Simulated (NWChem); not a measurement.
A calculation on bromotrifluoromethane (CBrF3)

SMILES: BrC(F)(F)F
```xyz
5

F      1.2957    -0.5533     1.0725
C      0.8140     0.0419     0.0000
F      1.2957    -0.5533    -1.0725
F      1.2001     1.3019     0.0000
Br    -1.1145    -0.0574     0.0000
```
Charge 0, spin multiplicity 1.

All runs are NWChem calculations. All single points use one geometry, from PBE0/def2-SVP, a minimum by its harmonic frequencies.

Symmetry labels belong to the abelian group Cs used in the runs, with the axes of the coordinates shown; states degenerate in a higher group split over its labels.

The Hamiltonian is non-relativistic.

Question: List the lowest 6 singlet excitations that CIS/def2-SVP gives, with oscillator strengths.

Answer: 
```tsv
state	symmetry	energy (eV)	wavelength (nm)	f
1	a'	7.47	166	0.002
2	a"	7.47	166	0.002
3	a'	11.61	107	0.567
4	a"	13.86	89	0.000
5	a"	13.87	89	0.000
6	a'	13.87	89	0.000
```
